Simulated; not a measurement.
# Mo3Se: one candidate structure, part 2 of 4

Aim: relax Mo3Se from this start, ReO3 type (Pm-3m, No. 221), and see where it ends.

DFT r2SCAN, scalar-relativistic, plane waves, PAW. Earlier steps stand in the parts before.

**3. Rough relaxation on the coarse mesh**

Input file input.yaml:

```yaml
crystal:
  lattice:
    - [4.4615578882, 0.0, 0.0]
    - [0.0, 4.4615578882, 0.0]
    - [0.0, 0.0, 4.4615578882]
  atoms:
    - { symbol: Mo, position: [0.5, 0.0, 0.0], spin: 0.45 }
    - { symbol: Mo, position: [0.0, 0.5, 0.0], spin: 0.45 }
    - { symbol: Mo, position: [0.0, 0.0, 0.5], spin: 0.45 }
    - { symbol: Se, position: [0.0, 0.0, 0.0] }
basis:
  ecutwfc: 500
kpoints:
  mp_grid: { grid: [4, 4, 4] }
hamiltonian:
  xc: r2scan
scf:
  occupations: { method: gaussian, width: 0.1 }
  lower_state_search: "off"
output:
  forces: true
  stress: true
  eigenvalues: true
  populations: true
magnetization:
  spin_polarized: true
relax:
  adjacent_minimum: "off"
  f_tol: 0.04
  max_steps: 70
  cell: { stress_tol: 0.4 }
```

The run is started by

```console
> dft run input.yaml --threads 1 --pin off --max-ram 2560MiB --backend cpu --events-out ev --progress --plain --runs-dir out
```

Standard output:

```text
Warning: RAYON_NUM_THREADS=1 ignored (pool sized by the plan → 1); use --threads N
Engine: dft, x86_64-unknown-linux-gnu
Pseudopotentials: kind: paw
Pseudopotential: Mo, paw, valence charge 14, recommended cutoff 500 eV (meta_gga), Mo.paw
Pseudopotential: Se, paw, valence charge 16, recommended cutoff 500 eV (meta_gga), Se.paw
Functional definition: r2SCAN
  parameter k0 = 0.174
  parameter k1 = 0.065
  parameter a1 = 4.9479
  exchange = r2scan_x(k0 = k0, k1 = k1, a1 = a1)
  correlation = r2scan_c
Crystal: 4 atoms, lattice volume = 88.810 Å³
Basis set: ecut = 500 eV, 2301 PW (Γ), exchange–correlation on 144×144×144 points (64 copies of the dense FFT grid, shifted against one another)
Bands: 36, of which v1, the nominal top of the filled ones, is band 29 counted from 1 (28 counted from 0)
Symmetry: 48 space group operations
Space group: Pm-3m (ITA 221), of the structure as read, at distance tolerance 4.5e-5 Å
Magnetic group: BNS 221.92 (UNI 1594), of the structure as read, at distance tolerance 4.5e-5 Å
k-points: 10 of 64
Non-local potential: Mo, projectors of the file, l = 0: 3, l = 1: 2, l = 2: 2, l = 3: 1
Non-local potential: Se, projectors of the file, l = 0: 2, l = 1: 2, l = 2: 3, l = 3: 1
PAW form: soft (Blöchl's): semilocal exchange-correlation on the pseudo side does not see the compensation charge
PAW frozen core: Mo, regenerated for the run's functional (the file was generated under x = pbe(κ = 0.804, μ = 0.2195149727645171), c = pbe(β = 0.06672455060314922))
PAW frozen core: Se, regenerated for the run's functional (the file was generated under x = pbe(κ = 0.804, μ = 0.2195149727645171), c = pbe(β = 0.06672455060314922))
PAW one-centre angular grid: Mo, 590 points (default); XC on 160 Gauss nodes
PAW one-centre angular grid: Se, 590 points (default); XC on 160 Gauss nodes
Initial density: superposition of atomic densities (chi_scale 0.1, normalization cell)
Starting moments: Σ|m| = 1.35 μB on 3 of 4 sites
Initial wavefunctions: pseudopotential atomic-orbital guess
Functional: x = r2scan, c = r2scan; τ floored in thin density (d = 2e-4 eV/Å³)
SCF iter   1: F=-20368.325191 eV  HF=-20373.229193 eV  |F-HF|=4.90e0  |Δ(HF+E_count)|=         —  Δρ=4.58e-2 (↑4.58e-2 ↓3.04e-2)  dr2=6.72e0  dr2_τ=1.05e-1  dr2_m=1.05e-1  M=0.761 μB ∫|m|=0.773 μB  β_m=0.30  ethr=3.10e-3  ⟨swp⟩=5.8  Hψ=2760  notcnv=0
preconditioner: auto → Kerker (q_TF=auto, 2.541 Å⁻¹)  [metal: Δε(μ)=0.036 eV  Ē_g=6.415 eV  σ=0.100 eV  W_gap=0.20  n_scr=26 (ndim 8)  ℏωp=19.3 eV  f_vac=0.051  D(μ)=8.41/eV (n_scr^D=92)]
spin=Collinear: Kerker preconditioning applied to the charge; magnetization (m = ρ↑ − ρ↓) channel mixes plain (no charge-response kernel on spin).
SCF iter   2: F=-20370.212903 eV  HF=-20372.192402 eV  |F-HF|=1.98e0  |Δ(HF+E_count)|=    1.04e0  Δρ=3.10e-2 (↑3.10e-2 ↓2.15e-2)  dr2=3.01e0  dr2_τ=1.42e-2  dr2_m=5.41e-2  M=0.753 μB ∫|m|=0.768 μB  β_m=0.30  ethr=3.10e-3  ⟨swp⟩=2.0  Hψ=1262  notcnv=0  defer=33  κ⁻¹=1.0e0(r=1)
SCF iter   3: F=-20371.542908 eV  HF=-20371.498611 eV  |F-HF|=4.43e-2  |Δ(HF+E_count)|=   6.94e-1  Δρ=1.04e-2 (↑6.05e-3 ↓1.04e-2)  dr2=8.91e-2  dr2_τ=2.93e-2  dr2_m=1.82e-2  M=0.903 μB ∫|m|=0.918 μB  β_m=0.30  ethr=3.10e-3  ⟨swp⟩=2.6  Hψ=1291  notcnv=0  defer=33  κ⁻¹=1.0e-3(r=2)
SCF iter   4: F=-20371.557947 eV  HF=-20371.564005 eV  |F-HF|=6.06e-3  |Δ(HF+E_count)|=   6.54e-2  Δρ=5.27e-3 (↑5.27e-3 ↓4.65e-3)  dr2=3.24e-2  dr2_τ=1.14e-3  dr2_m=1.27e-2  M=0.826 μB ∫|m|=0.843 μB  β_m=0.30  ethr=1.54e-4  ⟨swp⟩=2.0  Hψ=1523  notcnv=0  defer=36  κ⁻¹=2.5e-4(r=3)
SCF iter   5: F=-20371.573550 eV  HF=-20371.571998 eV  |F-HF|=1.55e-3  |Δ(HF+E_count)|=   7.99e-3  Δρ=3.59e-3 (↑2.90e-3 ↓3.59e-3)  dr2=3.14e-3  dr2_τ=4.15e-4  dr2_m=7.29e-3  M=0.811 μB ∫|m|=0.830 μB  β_m=0.30  ethr=5.58e-5  ⟨swp⟩=2.2  Hψ=1181  notcnv=0  defer=36  κ⁻¹=1.8e-4(r=4)
SCF iter   6: F=-20371.577225 eV  HF=-20371.574030 eV  |F-HF|=3.19e-3  |Δ(HF+E_count)|=   2.03e-3  Δρ=2.93e-3 (↑2.93e-3 ↓2.18e-3)  dr2=1.38e-3  dr2_τ=2.32e-4  dr2_m=5.05e-3  M=0.773 μB ∫|m|=0.792 μB  β_m=0.30  ethr=5.42e-6  ⟨swp⟩=2.0  Hψ=1313  notcnv=0  defer=36  κ⁻¹=1.5e-5(r=5)
SCF iter   7: F=-20371.577962 eV  HF=-20371.575737 eV  |F-HF|=2.23e-3  |Δ(HF+E_count)|=   1.71e-3  Δρ=2.30e-3 (↑2.30e-3 ↓1.86e-3)  dr2=8.27e-4  dr2_τ=9.73e-5  dr2_m=3.35e-3  M=0.748 μB ∫|m|=0.767 μB  β_m=0.30  ethr=2.37e-6  ⟨swp⟩=2.0  Hψ=1019  notcnv=0  defer=36  κ⁻¹=8.3e-6(r=6)
SCF iter   8: F=-20371.578633 eV  HF=-20371.577392 eV  |F-HF|=1.24e-3  |Δ(HF+E_count)|=   1.66e-3  Δρ=1.74e-3 (↑1.64e-3 ↓1.74e-3)  dr2=4.89e-5  dr2_τ=6.67e-5  dr2_m=2.31e-3  M=0.723 μB ∫|m|=0.742 μB  β_m=0.30  ethr=1.43e-6  ⟨swp⟩=2.0  Hψ=1311  notcnv=0  defer=36  κ⁻¹=2.1e-7(r=7)
SCF iter   9: F=-20371.579004 eV  HF=-20371.578065 eV  |F-HF|=9.39e-4  |Δ(HF+E_count)|=   6.74e-4  Δρ=1.48e-3 (↑1.48e-3 ↓1.42e-3)  dr2=5.31e-5  dr2_τ=4.38e-5  dr2_m=1.70e-3  M=0.698 μB ∫|m|=0.717 μB  β_m=1.20  ethr=8.43e-8  ⟨swp⟩=2.0  Hψ=1236  notcnv=0  defer=36
Mixer restart at iter 9: flushing history
spin-set hold released at iteration 9 (site moments contracting): the magnetisation degrees of freedom join the quasi-Newton model from the next iteration; the mixer history was flushed
SCF iter  10: F=-20371.579971 eV  HF=-20371.579250 eV  |F-HF|=7.20e-4  |Δ(HF+E_count)|=   1.18e-3  Δρ=6.22e-4 (↑6.22e-4 ↓5.48e-4)  dr2=6.08e-5  dr2_τ=7.40e-5  dr2_m=2.61e-4  M=0.622 μB ∫|m|=0.640 μB  β_m=1.20  ethr=8.43e-8  ⟨swp⟩=3.0  Hψ=1425  notcnv=0  defer=36  κ⁻¹=1.0e0(r=1)
SCF iter  11: F=-20371.581059 eV  HF=-20371.580225 eV  |F-HF|=8.34e-4  |Δ(HF+E_count)|=   9.75e-4  Δρ=6.55e-4 (↑6.55e-4 ↓5.56e-4)  dr2=7.61e-5  dr2_τ=4.18e-5  dr2_m=2.73e-4  M=0.530 μB ∫|m|=0.545 μB  β_m=1.20  ethr=8.43e-8  ⟨swp⟩=3.0  Hψ=1440  notcnv=0  defer=36  κ⁻¹=3.3e-2(r=2)
SCF iter  12: F=-20371.582006 eV  HF=-20371.581088 eV  |F-HF|=9.18e-4  |Δ(HF+E_count)|=   8.63e-4  Δρ=6.58e-4 (↑6.58e-4 ↓5.34e-4)  dr2=1.04e-4  dr2_τ=3.81e-5  dr2_m=2.51e-4  M=0.450 μB ∫|m|=0.463 μB  β_m=1.20  ethr=8.43e-8  ⟨swp⟩=3.0  Hψ=1442  notcnv=0  defer=39  κ⁻¹=3.2e-3(r=3)
SCF iter  13: F=-20371.581328 eV  HF=-20371.580401 eV  |F-HF|=9.27e-4  |Δ(HF+E_count)|=   6.87e-4  Δρ=6.42e-4 (↑6.42e-4 ↓5.17e-4)  dr2=9.07e-5  dr2_τ=3.67e-5  dr2_m=2.41e-4  M=0.506 μB ∫|m|=0.521 μB  β_m=1.20  ethr=8.43e-8  ⟨swp⟩=2.7  Hψ=1287  notcnv=0  defer=39  κ⁻¹=7.1e-4(r=4)
SCF iter  14: F=-20371.577756 eV  HF=-20371.577230 eV  |F-HF|=5.26e-4  |Δ(HF+E_count)|=   3.17e-3  Δρ=5.37e-4 (↑5.37e-4 ↓3.59e-4)  dr2=3.42e-4  dr2_τ=9.72e-6  dr2_m=2.21e-5  M=0.898 μB ∫|m|=0.918 μB  β_m=1.20  ethr=8.43e-8  ⟨swp⟩=3.5  Hψ=1905  notcnv=0  defer=39  κ⁻¹=5.6e-4(r=5)
SCF iter  15: F=-20371.578298 eV  HF=-20371.578359 eV  |F-HF|=6.08e-5  |Δ(HF+E_count)|=   1.13e-3  Δρ=1.84e-3 (↑1.84e-3 ↓1.13e-3)  dr2=3.06e-3  dr2_τ=1.09e-4  dr2_m=5.44e-4  M=1.311 μB ∫|m|=1.336 μB  β_m=1.20  ethr=8.43e-8  ⟨swp⟩=3.5  Hψ=1979  notcnv=0  defer=37  κ⁻¹=1.9e-4(r=6)
SCF iter  16: F=-20371.577122 eV  HF=-20371.576994 eV  |F-HF|=1.28e-4  |Δ(HF+E_count)|=   1.37e-3  Δρ=1.14e-3 (↑1.14e-3 ↓6.15e-4)  dr2=1.30e-3  dr2_τ=3.11e-5  dr2_m=9.36e-5  M=1.001 μB ∫|m|=1.021 μB  β_m=1.20  ethr=8.43e-8  ⟨swp⟩=3.1  Hψ=1753  notcnv=0  defer=37  κ⁻¹=1.3e-4(r=7)
SCF iter  17: F=-20371.580997 eV  HF=-20371.580086 eV  |F-HF|=9.11e-4  |Δ(HF+E_count)|=   3.09e-3  Δρ=6.23e-4 (↑6.23e-4 ↓5.33e-4)  dr2=6.32e-5  dr2_τ=3.29e-5  dr2_m=2.47e-4  M=0.534 μB ∫|m|=0.548 μB  β_m=1.20  ethr=8.43e-8  ⟨swp⟩=4.0  Hψ=1969  notcnv=0  defer=37  κ⁻¹=7.6e-5(r=8)
SCF iter  18: F=-20371.581402 eV  HF=-20371.580437 eV  |F-HF|=9.65e-4  |Δ(HF+E_count)|=   3.51e-4  Δρ=7.11e-4 (↑7.11e-4 ↓5.48e-4)  dr2=5.29e-5  dr2_τ=3.75e-5  dr2_m=3.01e-4  M=0.497 μB ∫|m|=0.511 μB  β_m=1.20  ethr=8.43e-8  ⟨swp⟩=2.4  Hψ=1323  notcnv=0  defer=37  κ⁻¹=2.3e-5(r=8)
SCF iter  19: F=-20371.581554 eV  HF=-20371.580590 eV  |F-HF|=9.64e-4  |Δ(HF+E_count)|=   1.53e-4  Δρ=6.55e-4 (↑6.55e-4 ↓5.62e-4)  dr2=4.20e-5  dr2_τ=3.60e-5  dr2_m=2.84e-4  M=0.487 μB ∫|m|=0.501 μB  β_m=1.20  ethr=8.43e-8  ⟨swp⟩=2.0  Hψ=1180  notcnv=0  defer=37  κ⁻¹=2.5e-5(r=8)
SCF iter  20: F=-20371.581604 eV  HF=-20371.580930 eV  |F-HF|=6.74e-4  |Δ(HF+E_count)|=   3.40e-4  Δρ=8.88e-4 (↑8.88e-4 ↓6.28e-4)  dr2=2.52e-4  dr2_τ=4.78e-5  dr2_m=3.57e-4  M=0.471 μB ∫|m|=0.486 μB  β_m=1.20  ethr=7.25e-8  ⟨swp⟩=2.7  Hψ=1315  notcnv=0  defer=37  κ⁻¹=1.3e-5(r=8)
SCF iter  21: F=-20371.578361 eV  HF=-20371.578239 eV  |F-HF|=1.21e-4  |Δ(HF+E_count)|=   2.69e-3  Δρ=5.08e-4 (↑5.08e-4 ↓4.44e-4)  dr2=1.65e-4  dr2_τ=1.71e-5  dr2_m=1.08e-4  M=0.793 μB ∫|m|=0.812 μB  β_m=1.20  ethr=7.25e-8  ⟨swp⟩=3.8  Hψ=1931  notcnv=0  defer=37  κ⁻¹=1.3e-5(r=8)
SCF iter  22: F=-20371.577859 eV  HF=-20371.577822 eV  |F-HF|=3.71e-5  |Δ(HF+E_count)|=   4.18e-4  Δρ=5.90e-4 (↑5.90e-4 ↓2.74e-4)  dr2=2.18e-4  dr2_τ=1.10e-5  dr2_m=7.11e-5  M=1.129 μB ∫|m|=1.152 μB  β_m=1.20  ethr=7.25e-8  ⟨swp⟩=3.5  Hψ=1914  notcnv=0  defer=37  κ⁻¹=1.6e-5(r=8)
SCF iter  23: F=-20371.577658 eV  HF=-20371.577646 eV  |F-HF|=1.18e-5  |Δ(HF+E_count)|=   1.75e-4  Δρ=6.44e-5 (↑2.03e-5 ↓6.44e-5)  dr2=2.66e-6  dr2_τ=9.12e-8  dr2_m=6.35e-7  M=0.998 μB ∫|m|=1.020 μB  β_m=1.20  ethr=7.25e-8  ⟨swp⟩=3.0  Hψ=1492  notcnv=0  defer=37  κ⁻¹=2.8e-5(r=8)
SCF iter  24: F=-20371.577700 eV  HF=-20371.577687 eV  |F-HF|=1.29e-5  |Δ(HF+E_count)|=   4.08e-5  Δρ=1.16e-4 (↑1.16e-4 ↓1.13e-4)  dr2=8.94e-6  dr2_τ=1.03e-6  dr2_m=6.93e-6  M=0.954 μB ∫|m|=0.975 μB  β_m=1.20  ethr=4.59e-9  ⟨swp⟩=3.1  Hψ=1537  notcnv=0  defer=37  κ⁻¹=9.3e-6(r=8)
SCF iter  25: F=-20371.577680 eV  HF=-20371.577674 eV  |F-HF|=5.76e-6  |Δ(HF+E_count)|=   1.33e-5  Δρ=1.26e-4 (↑1.26e-4 ↓6.16e-5)  dr2=7.57e-6  dr2_τ=5.92e-7  dr2_m=4.23e-6  M=1.035 μB ∫|m|=1.057 μB  β_m=1.20  ethr=4.59e-9  ⟨swp⟩=3.2  Hψ=1725  notcnv=0  defer=37  κ⁻¹=1.1e-5(r=8)
SCF iter  26: F=-20371.577669 eV  HF=-20371.577669 eV  |F-HF|=2.18e-7  |Δ(HF+E_count)|=   5.20e-6  Δρ=9.01e-5 (↑9.01e-5 ↓5.63e-5)  dr2=6.60e-6  dr2_τ=3.04e-7  dr2_m=1.64e-6  M=0.981 μB ∫|m|=1.002 μB  β_m=1.20  ethr=4.59e-9  ⟨swp⟩=3.0  Hψ=1650  notcnv=0  defer=37  κ⁻¹=6.0e-6(r=8)
SCF iter  27: F=-20371.577663 eV  HF=-20371.577663 eV  |F-HF|=4.06e-8  |Δ(HF+E_count)|=   5.53e-6  Δρ=2.44e-5 (↑2.44e-5 ↓1.24e-5)  dr2=5.45e-7  dr2_τ=1.66e-8  dr2_m=7.20e-8  M=0.998 μB ∫|m|=1.020 μB  β_m=1.20  ethr=4.59e-9  ⟨swp⟩=2.8  Hψ=1296  notcnv=0  defer=37  κ⁻¹=1.1e-6(r=8)
iter 28 did not close the SCF: its close was put off for a magnetic moment that had not settled (scf_convergence_deferred on its scf_iter line)
SCF iter  28: F=-20371.577663 eV  HF=-20371.577663 eV  |F-HF|=6.72e-9  |Δ(HF+E_count)|=   1.56e-7  Δρ=9.84e-6 (↑9.84e-6 ↓7.43e-6)  dr2=7.90e-8  dr2_τ=5.26e-9  dr2_m=3.03e-8  M=0.999 μB ∫|m|=1.021 μB  β_m=1.20  ethr=1.72e-10  ⟨swp⟩=8.4  Hψ=3434  notcnv=0  κ⁻¹=5.9e-7(r=8)
iter 29 did not close the SCF: its close was put off for a magnetic moment that had not settled (scf_convergence_deferred on its scf_iter line)
SCF iter  29: F=-20371.577663 eV  HF=-20371.577663 eV  |F-HF|=3.27e-9  |Δ(HF+E_count)|=   1.18e-7  Δρ=1.87e-6 (↑1.87e-6 ↓1.20e-6)  dr2=4.59e-9  dr2_τ=1.37e-10  dr2_m=4.87e-10  M=1.002 μB ∫|m|=1.023 μB  β_m=1.20  ethr=1.36e-10  ⟨swp⟩=2.5  Hψ=2388  notcnv=0  κ⁻¹=1.3e-7(r=8)
iter 30 did not close the SCF: its close was put off for a magnetic moment that had not settled (scf_convergence_deferred on its scf_iter line)
SCF iter  30: F=-20371.577663 eV  HF=-20371.577663 eV  |F-HF|=1.02e-9  |Δ(HF+E_count)|=  4.95e-10  Δρ=2.14e-6 (↑2.14e-6 ↓9.26e-7)  dr2=4.29e-9  dr2_τ=1.25e-10  dr2_m=5.02e-10  M=1.002 μB ∫|m|=1.024 μB  β_m=1.20  ethr=7.91e-12  ⟨swp⟩=1.4  Hψ=2082  notcnv=0  κ⁻¹=1.4e-7(r=8)
SCF iter  31: F=-20371.577663 eV  HF=-20371.577663 eV  |F-HF|=9.46e-11  |Δ(HF+E_count)|=   3.66e-9  Δρ=5.25e-7 (↑5.25e-7 ↓2.35e-7)  dr2=2.64e-10  dr2_τ=9.04e-12  dr2_m=4.75e-11  M=1.002 μB ∫|m|=1.023 μB  ethr=7.40e-12  ⟨swp⟩=1.8  Hψ=2055  notcnv=0
the SCF closed 4.34 meV above the free energy of iteration 12 of the SCF that came to this state, or of a state that it met there and left: the closed state is not the lowest of this functional
SCF 1 converged in 31 iterations: F = -20371.577663 eV  dr2 = 2.64e-10
relax step   1: F+E_penalty+E_count = -20371.57766335 eV  Δ(F+E_penalty+E_count) = +0.000e0 eV  max|allowed force component| = 1.542e-29 eV/Å  Δτ_max = 0.0000 Å  P = +15.666 GPa  Ω = 88.810 Å³  (31 SCF iters, dr2 threshold 1.00e-7 eV, accepted)
[... 26 lines left out ...]
relax step   2: F+E_penalty+E_count = -20372.05804410 eV  Δ(F+E_penalty+E_count) = -4.804e-1 eV  max|allowed force component| = 2.002e-29 eV/Å  Δτ_max = 0.0000 Å  P = -2.647 GPa  Ω = 101.744 Å³  energy of the carried Pulay correction = -3.450e-3 eV  (15 SCF iters, dr2 threshold 4.00e-7 eV, accepted)
[... 15 lines left out ...]
relax step   3: F+E_penalty+E_count = -20372.07896374 eV  Δ(F+E_penalty+E_count) = -2.092e-2 eV  max|allowed force component| = 4.610e-30 eV/Å  Δτ_max = 0.0000 Å  P = -0.423 GPa  Ω = 99.647 Å³  energy of the carried Pulay correction = -2.923e-3 eV  (9 SCF iters, dr2 threshold 4.00e-7 eV, accepted)
[... 13 lines left out ...]
relax step   4: F+E_penalty+E_count = -20372.07954607 eV  Δ(F+E_penalty+E_count) = -5.823e-4 eV  max|allowed force component| = 5.082e-30 eV/Å  Δτ_max = 0.0000 Å  P = -0.006 GPa  Ω = 99.283 Å³  energy of the carried Pulay correction = -2.830e-3 eV  (7 SCF iters, dr2 threshold 4.00e-7 eV, accepted)
[... 13 lines left out ...]
relax step   5: F+E_penalty+E_count = -20372.08272735 eV  Δ(F+E_penalty+E_count) = -3.181e-3 eV  max|allowed force component| = 4.101e-30 eV/Å  Δτ_max = 0.0000 Å  P = +0.003 GPa  Ω = 99.283 Å³  stress off target by 2.77e-3 GPa  SCF on the basis re-selected at this cell (its energy is not comparable with the rows above)  (8 SCF iters)
basis re-selected at this cell: Δ(F+E_penalty+E_count) = -3.181e-3 eV, ΔP = +0.009 GPa vs the last step (what re-selecting the basis moved, of the pressure what is left beyond the Pulay correction that the steps carried, after the strain that the cell walked since its last selection, with what the two solves' SCF thresholds leave and, on support functions, any second-order correction that the steps lacked; it is no measure of the basis error at this ecutwfc). This SCF's stress stands 2.77e-3 GPa from its target on what of the cell is left free (relax.cell.stress_tol is 4.00e-1 GPa) and its largest allowed force component is 4.10e-30 eV/Å (relax.f_tol is 4.00e-2 eV/Å): within both
SCF converged after 8 iterations
Stability not checked: this state was not tested for a lower state beside it, because the mixer in use, unlike msr1, does not test its closes by its own steps (another_mixer; see scf.mixing.algorithm and scf.lower_state_search)
Magnetization: 2.3108 μB (30.1554 up, 27.8446 down)
Absolute magnetization: 2.3793 μB (∫|ρ↑−ρ↓|, with the PAW one-centre terms)
Spin contamination: 0.0296 ħ² per cell (⟨S²⟩ above its minimum at these occupations)
Per-site moments (μB) at R_I (Å): [(0.4956613035935095, 0.955032889170651), (0.495661303593509, 0.955032889170651), (0.4956613035935087, 0.955032889170651), (-0.005180532271023318, 0.955032889170651)]
Free energy (F): -20372.082727 eV
Harris-Foulkes:  -20372.082727 eV  (|F-HF|=1.02e-8)
Internal energy: -20372.066686 eV  (E = F + TS)
E sigma→0 (E₀):  -20372.074707 eV
Entropy (-TS):   -0.016041 eV (-4.010 meV/atom)
Fermi energy:    10.657262 eV
--- Per-component energies (eV) ---
  E_band       = -1006.521161
  E_kinetic    = 1436.741081
  E_local      = -7658.620230  (includes V_loc(G=0)·N_el)
  E_nonlocal   = -158.387722
  E_hartree    = 3207.171894
  E_xc         = -626.862679
  E_vxc        = -865.022664  (∫ρ·V_xc dr)
  E_paw        = -11580.596829  (= ΣΔE_a)
  E_vpaw       = -231.788504  (= ΣTr[D̂ρ^β])
  E_aug_tail   = -0.000196  (compensation charges beyond the density's cutoff)
  E_vtau       = 56.214528  (kinetic-family band-sum trace: ∫τ·v_τ [+ j·A + Jᵃ·Aᵃ] dr)
  E_ewald      = -4989.083624
  E_core_change = -2.428381  (= ΣΔE_core)
  E_smearing   = -0.016041  (= −TS)
  E_closure    = 0.000000  (closes the sum)
  Σ components = -20372.082727   (vs F -20372.082727, Δ=0.00e0)
--- Forces (eV/Å), atoms counted from 1 ---
  atom   1  Mo    -0.00000000     0.00000000     0.00000000
  atom   2  Mo    -0.00000000    -0.00000000    -0.00000000
  atom   3  Mo     0.00000000     0.00000000    -0.00000000
  atom   4  Se    -0.00000000     0.00000000     0.00000000
  max |Σ_I F_I| component: 6.57e-30 eV/Å
--- Stress (GPa, compression-positive) ---
        0.002774       0.000000      -0.000000
        0.000000       0.002774       0.000000
       -0.000000       0.000000       0.002774
  P = ⅓ Tr σ = 0.0028 GPa (0.028 kbar)
--- Band table (eV; the first three rows and the last of 20) ---
  k-point 0 ↑: bands = ["-52.5373", "-52.4934", "-52.4934", "-39.5641", "-39.5641", "-39.5146", "-39.5146", "-39.5146", "-26.2005", "-26.2005", "-26.2005", "-25.8150", "-25.8150", "-25.8150", "-25.8025", "-25.8025", "-25.8025", "-6.4593", "6.3090", "6.3090", "6.3090", "7.0769", "7.4788", "7.4788", "7.4788", "8.6634", "8.6634", "9.6800", "9.6800", "10.9600", "10.9600", "10.9600", "12.3720", "12.5778", "12.5778", "12.5778"]
[... 3 lines left out ...]
--- Relaxed structure (4 steps of the walk, 4 accepted, 1 SCFs on fresh bases) ---
  F+E_penalty+E_count = -20372.08272735 eV   max|allowed force component| = 4.101e-30 eV/Å   (the final SCF, on the basis selected at the relaxed cell)
  cell:  # Å, volume = 99.2826 Å³
    - [4.6304624929486105, 1.5399367827222236e-33, 1.8456828633711008e-33]
    - [4.485764809027904e-34, 4.6304624929486105, 2.5679065925163143e-34]
    - [1.8456828633711008e-33, 2.5679065925163143e-34, 4.6304624929486105]
  atoms:
    - { symbol: Mo, position: [0.5, 2.2482920491787626e-36, 2.248292049135357e-37] }
    - { symbol: Mo, position: [2.697950458987563e-36, 0.5, 2.2482920492500185e-37] }
    - { symbol: Mo, position: [2.697950458961402e-36, -8.093851377058468e-36, 0.5] }
    - { symbol: Se, position: [2.6979504590121027e-36, -1.3489752295129317e-36, -6.744876147570132e-37] }
--- Löwdin populations: 4 sites ---
  site symbol       q [e]    m [muB]
     0     Mo     13.9867     0.7696
     1     Mo     13.9867     0.7696
     2     Mo     13.9867     0.7696
     3     Se     15.6119    -0.0400
  spilling = 0.007381 (of n_electrons = 58.000000)
```

It took 1.8 min on 1 thread of Intel Xeon Platinum 8259CL at 2.50GHz (Skylake/Cascade Lake), shared host; peak memory 0.68 GiB.

The steps of the relaxation:

| step | energy from step 1 (eV/cell) | largest force component (eV/Å) | pressure (GPa) | volume (Å³) |
| --- | --- | --- | --- | --- |
| 1 | 0.0000 | 0.0000 | 15.67 | 88.81 |
| 2 | -0.4804 | 0.0000 | -2.65 | 101.74 |
| 3 | -0.5013 | 0.0000 | -0.42 | 99.65 |
| 4 | -0.5019 | 0.0000 | -0.01 | 99.28 |
| 5 | -0.5051 | 0.0000 | 0.00 | 99.28 |

Step 1 is the start. Step 5 repeats the geometry before it on a plane-wave basis chosen anew for that cell, so its energy need not be comparable with the rows above.

|  | before | after | change |
| --- | --- | --- | --- |
| a (Å) | 4.462 | 4.630 | +3.8 % |
| b (Å) | 4.462 | 4.630 | +3.8 % |
| c (Å) | 4.462 | 4.630 | +3.8 % |
| volume (Å³/atom) | 22.20 | 24.82 | +11.8 % |
| shortest distance (Å) | 2.231 | 2.315 | +3.8 % |
| space group (0.01 Å) | Pm-3m | Pm-3m | same |

The run keeps the 48 symmetry operations of the start, so it could not have lowered the symmetry.

By site:

```tsv
atom	moment in the atom's sphere (μB)	Löwdin electrons
Mo1	0.50	13.99
Mo2	0.50	13.99
Mo3	0.50	13.99
Se4	-0.01	15.61
```

The Löwdin counts miss 0.43 of the 58 electrons, which the atomic orbitals do not span, so they are no charges.

[end of part 2 of 4]
